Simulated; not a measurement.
**ScCd: one candidate structure**

Aim: relax ScCd from this start, zinc blende type (F-43m, No. 216), and see where it ends.

Program: an electronic-structure code. Level of theory: DFT PBE, scalar-relativistic, plane waves, PAW. These are calculated values, not measurements.

### 1 The system as given

The structure is cubic, space group F-43m (No. 216). Conventional cell: a = 5.704 Å, b = 5.704 Å, c = 5.704 Å, α = 90.00°, β = 90.00°, γ = 90.00°. Around Sc (site symmetry -43m) lie 4 Cd at 2.47 Å. Cd (site symmetry -43m) has 4 Sc at 2.47 Å as nearest neighbours.

Structure file:

```
Sc Cd
1.0
     0.00000    2.85184    2.85184
     2.85184    0.00000    2.85184
     2.85184    2.85184    0.00000
Sc Cd
1 1
Direct
  0.00000 0.00000 0.00000
  0.75000 0.75000 0.75000
```

### 2 Probe: one point at the start

input.yaml reads:

```yaml
crystal:
  lattice:
    - [0.0, 2.8518396282, 2.8518396282]
    - [2.8518396282, 0.0, 2.8518396282]
    - [2.8518396282, 2.8518396282, 0.0]
  atoms:
    - { symbol: Sc, position: [0.0, 0.0, 0.0] }
    - { symbol: Cd, position: [0.75, 0.75, 0.75] }
basis:
  ecutwfc: 420
kpoints:
  mp_grid: { grid: [6, 6, 6] }
hamiltonian:
  xc: pbe
scf:
  occupations: { method: gaussian, width: 0.1 }
  lower_state_search: "off"
output:
  forces: true
  stress: true
  eigenvalues: true
```

Launch:

```console
$ dft run input.yaml --threads 1 --pin off --max-ram 2560MiB --backend cpu --events-out ev --progress --plain --runs-dir out
```

Log, shortened:

```text
[...]
SCF converged after 7 iterations
Free energy (F): -10387.347295 eV
[...]
E sigma→0 (E₀):  -10387.342171 eV
Entropy (-TS):   -0.010249 eV (-5.124 meV/atom)
Fermi energy:    11.762901 eV
[...]
--- Forces (eV/Å), atoms counted from 1 ---
  atom   1  Sc    -0.00000000     0.00000000     0.00000000
  atom   2  Cd     0.00000000     0.00000000    -0.00000000
[...]
--- Stress (GPa, compression-positive) ---
       25.940112      -0.000000       0.000000
       -0.000000      25.940112      -0.000000
        0.000000      -0.000000      25.940112
  P = ⅓ Tr σ = 25.9401 GPa (259.401 kbar)
--- Band table (eV; the first three rows and the last of 16) ---
  k-point 0: bands = ["-92.2572", "-53.3013", "-53.3013", "-53.3013", "-38.0361", "-16.7701", "-16.7701", "-16.7701", "1.7831", "1.7831", "1.8038", "1.8038", "1.8038", "4.7332", "11.7713", "11.7713", "11.7713", "13.7025", "13.7025", "20.0907"]
[...]
```

Run time: 1.5 s. Hardware: 1 thread of Arm Neoverse V2, shared host; peak memory 0.29 GiB.

Read-out: pressure 25.9 GPa, largest force 0.00 eV/Å, gap on this mesh none (metal). Stress or forces are large, so a loose relaxation on a coarse mesh comes first.

(Part 1 of 3 ends here.)
